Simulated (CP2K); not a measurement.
# [InF4]− (SMILES [F][In-]([F])([F])[F]): PM6

What is the energy change on altering one bond length of [InF4]− at PM6? 

The calculation is run with CP2K 2026.2.

3 further runs of the same task are left out: 3 set aside as unsound or not needed.

## (1) The structure to begin with

The species is [InF4]− (5 atoms), meant as a singlet with charge -1. SMILES: `[F][In-]([F])([F])[F]`. Geometry: a GFN2-xTB relaxation, a rough one for these elements and not checked as a minimum.

Bond lengths: In1–F2 1.998 Å, In1–F3 1.997 Å, In1–F4 1.998 Å, In1–F5 1.997 Å. Angles: F2–In1–F3 109.4°, F2–In1–F4 109.5°, F2–In1–F5 109.5°, F3–In1–F4 109.5°, F3–In1–F5 109.5°, F4–In1–F5 109.4°.

## (2) Energy and forces at PM6

The input, job.inp:

```
&GLOBAL
   PROJECT_NAME job
   RUN_TYPE ENERGY_FORCE
   PRINT_LEVEL MEDIUM
&END GLOBAL
&FORCE_EVAL
   METHOD QS
   &DFT
      CHARGE -1
      &QS
         METHOD PM6
         EPS_DEFAULT 1.0E-10
         &SE
            &COULOMB
               CUTOFF [angstrom] 50
               RC_RANGE [angstrom] 0
            &END COULOMB
            &EXCHANGE
               CUTOFF [angstrom] 50
               RC_RANGE [angstrom] 0
            &END EXCHANGE
         &END SE
      &END QS
      &POISSON
         PERIODIC NONE
         POISSON_SOLVER ANALYTIC
      &END POISSON
      &SCF
         SCF_GUESS ATOMIC
         EPS_SCF 1.0E-07
         MAX_SCF 80
         ADDED_MOS 2
         &DIAGONALIZATION
            ALGORITHM STANDARD
         &END DIAGONALIZATION
         &MIXING
            METHOD DIRECT_P_MIXING
            ALPHA 0.4
         &END MIXING
      &END SCF
      &PRINT
         &MOMENTS
            PERIODIC F
            REFERENCE COM
            MAX_MOMENT 1
         &END MOMENTS
         &MO ON
            ENERGIES T
            OCCUPATION_NUMBERS T
            NDIGITS 6
            &EACH
               QS_SCF 0
            &END EACH
            ADD_LAST NUMERIC
         &END MO
         &HIRSHFELD OFF
         &END HIRSHFELD
      &END PRINT
   &END DFT
   &SUBSYS
      &CELL
         ABC 14.8 15.3 14.7
         PERIODIC NONE
      &END CELL
      &COORD
         In     0.000130     0.000030    -0.000230
         F      0.011710    -0.018510     1.997580
         F      1.879690     0.010550    -0.674860
         F     -0.949890     1.634030    -0.646770
         F     -0.941640    -1.626110    -0.675720
      &END COORD
      &TOPOLOGY
         &CENTER_COORDINATES
         &END CENTER_COORDINATES
      &END TOPOLOGY
   &END SUBSYS
   &PRINT
      &FORCES ON
      &END FORCES
   &END PRINT
&END FORCE_EVAL
```

Started as:

```
OMP_NUM_THREADS=1 cp2k.psmp -i job.inp -o job.out
```

Standard output:

```text
CP2K| version string:                                       CP2K version 2026.2
[...]
 GLOBAL| Method name                                                        CP2K
[...]
 GLOBAL| Run type                                                   ENERGY_FORCE
[...]
                             - Atoms:                                          5
[...]
                             - Spherical basis functions:                     20
[...]
 Number of electrons:                                                         32
[...]
     1 P_Mix/Diag. 0.40E+00    0.0     0.68756321       -68.8336035234 -6.88E+01
[...]
    17 DIIS/Diag.  0.28E-07    0.0     0.00000003       -71.5052467312 -2.42E-13
  *** SCF run converged in    17 steps ***
  Core-core repulsion energy [eV]:                           1739.67148368331323
  Core Hamiltonian energy [eV]:                             -3366.53409689911450
  Two-electron integral energy [eV]:                         -637.78820668830133
  Electronic energy [eV]:                                   -3685.42820024326511
  Total energy [eV]:                                        -1945.75671655995211
  Atomic reference energy [eV]:                              1931.02850030333730
  Heat of formation [kcal/mol]:                              -339.64076237389219
[...]
 SE_DIPOLE| Moment [Debye]         -0.00194313       0.00032952       0.00385238
 SE_DIPOLE| Derivative [a.u.]       0.00000000       0.00000000       0.00000000
 ENERGY| Total FORCE_EVAL ( QS ) energy [hartree]            -71.505246731181657
 FORCES| Atomic forces [hartree/bohr]
 FORCES|   Atom     x               y               z               |f|
 FORCES|      1 -1.29600156E-04  2.73350849E-04  3.85313001E-04   4.89880593E-04
 FORCES|      2 -6.51872686E-05  8.89157700E-05 -8.37438227E-03   8.37510799E-03
 FORCES|      3 -7.45467103E-03 -3.60681774E-05  2.65423023E-03   7.91317631E-03
 FORCES|      4  3.92993577E-03 -6.71449592E-03  2.67471342E-03   8.22696436E-03
 FORCES|      5  3.71952269E-03  6.38829748E-03  2.66012561E-03   7.85630078E-03
 FORCES| Sum    -7.21644966E-16 -7.77156117E-16 -3.88578059E-16
 FORCES| Total atomic force                                       1.12948484E-15
[...]
```

Run time: 0.22 s. Hardware: 1 thread of Arm Neoverse V2, shared host.

## (3) The distorted shape at the same level

The input, molecule.inp:

```
&FORCE_EVAL
   METHOD Quickstep
   &DFT
      CHARGE -1
      ! Quickstep
      &QS
         METHOD PM6
         EPS_DEFAULT 1.0E-10
         &SE
            &COULOMB
               CUTOFF [angstrom] 50
               RC_RANGE [angstrom] 0
            &END COULOMB
            &EXCHANGE
               CUTOFF [angstrom] 50
               RC_RANGE [angstrom] 0
            &END EXCHANGE
         &END SE
      &END QS
      &POISSON
         PERIODIC NONE
         POISSON_SOLVER ANALYTIC
      &END POISSON
      ! SCF settings
      &SCF
         SCF_GUESS ATOMIC
         EPS_SCF 1.0E-07
         MAX_SCF 80
         ADDED_MOS 2
         &DIAGONALIZATION
            ALGORITHM STANDARD
         &END DIAGONALIZATION
         &MIXING
            METHOD DIRECT_P_MIXING
            ALPHA 0.4
         &END MIXING
      &END SCF
      ! extra output
      &PRINT
         &MOMENTS
            PERIODIC F
            REFERENCE COM
            MAX_MOMENT 1
         &END MOMENTS
         &MO ON
            ENERGIES T
            OCCUPATION_NUMBERS T
            NDIGITS 6
            &EACH
               QS_SCF 0
            &END EACH
            ADD_LAST NUMERIC
         &END MO
         &HIRSHFELD OFF
         &END HIRSHFELD
      &END PRINT
   &END DFT
   ! atoms, cell and kinds
   &SUBSYS
      &CELL
         ABC 14.8 15.1 14.7
         PERIODIC NONE
      &END CELL
      &COORD
         In    -0.094045    -0.162581    -0.067778
         F     -0.082465    -0.181121     1.930032
         F      1.785515    -0.152061    -0.742408
         F     -1.044065     1.471419    -0.714318
         F     -0.941640    -1.626110    -0.675720
      &END COORD
      &TOPOLOGY
         &CENTER_COORDINATES
         &END CENTER_COORDINATES
      &END TOPOLOGY
   &END SUBSYS
   ! extra output
   &PRINT
      &FORCES ON
      &END FORCES
   &END PRINT
&END FORCE_EVAL

&GLOBAL
   PROJECT molecule
   RUN_TYPE ENERGY_FORCE
   PRINT_LEVEL MEDIUM
&END GLOBAL
```

Started as:

```
OMP_NUM_THREADS=1 cp2k.psmp -i molecule.inp -o molecule.out
```

Standard output:

```text
CP2K| version string:                                       CP2K version 2026.2
[...]
 GLOBAL| Method name                                                        CP2K
[...]
 GLOBAL| Run type                                                   ENERGY_FORCE
[...]
                             - Atoms:                                          5
[...]
                             - Spherical basis functions:                     20
[...]
 Number of electrons:                                                         32
[...]
     1 P_Mix/Diag. 0.40E+00    0.0     0.67972714       -68.7446943899 -6.87E+01
[...]
    23 DIIS/Diag.  0.68E-07    0.0     0.00000004       -71.4823179194 -4.26E-14
  *** SCF run converged in    23 steps ***
  Core-core repulsion energy [eV]:                           1779.42314683832183
  Core Hamiltonian energy [eV]:                             -3368.38477543464205
  Two-electron integral energy [eV]:                         -712.34232652805463
  Electronic energy [eV]:                                   -3724.55593869866925
  Total energy [eV]:                                        -1945.13279186034742
  Atomic reference energy [eV]:                              1931.02850030333730
  Heat of formation [kcal/mol]:                              -325.25271585518959
[...]
 SE_DIPOLE| Moment [Debye]          0.29597541       0.51496609       0.21767970
 SE_DIPOLE| Derivative [a.u.]       0.00000000       0.00000000       0.00000000
 ENERGY| Total FORCE_EVAL ( QS ) energy [hartree]            -71.482317919369194
 FORCES| Atomic forces [hartree/bohr]
 FORCES|   Atom     x               y               z               |f|
 FORCES|      1  7.34237559E-02  1.27278785E-01  5.31404024E-02   1.56252486E-01
 FORCES|      2  9.53842644E-05  3.40952845E-04 -6.95258985E-03   6.96159842E-03
 FORCES|      3 -6.06792757E-03  2.35288507E-04  2.32137791E-03   6.50106923E-03
 FORCES|      4  3.45911137E-03 -5.37400631E-03  2.36006298E-03   6.81287696E-03
 FORCES|      5 -7.09103240E-02 -1.22481020E-01 -5.08692535E-02   1.50391340E-01
 FORCES| Sum     2.22044605E-16  4.99600361E-16 -1.66533454E-16
 FORCES| Total atomic force                                       5.71522282E-16
[...]
```

It took 0.22 s on 1 thread of Arm Neoverse V2, shared host.

## (4) What came out

Level: PM6.

| quantity | value |
| --- | --- |
| first shape: total energy | -71.50525 Eh |
| first shape: HOMO energy | -8.94 eV |
| first shape: LUMO energy | 4.22 eV |
| first shape: HOMO–LUMO gap | 13.16 eV |
| first shape: heat of formation | -339.6 kcal/mol |
| first shape: largest force on an atom | 0.431 eV/Å |
| distorted shape: total energy | -71.48232 Eh |
| distorted shape: HOMO energy | -8.80 eV |
| distorted shape: LUMO energy | 4.51 eV |
| distorted shape: HOMO–LUMO gap | 13.31 eV |
| distorted shape: heat of formation at this unrelaxed shape | -325.3 kcal/mol |
| distorted shape: largest force on an atom | 8.035 eV/Å |
| energy change with the In1–F5 bond shortened from 1.997 to 1.797 Å | 0.624 eV |

With the In1–F5 bond shortened from 1.997 to 1.797 Å the energy rises by 0.62 eV (60.2 kJ/mol). The first shape isn't relaxed at this level, so the change isn't measured from a minimum. The largest force (first shape) is 0.43 eV/Å: the shape isn't a stationary point for this species at this level.
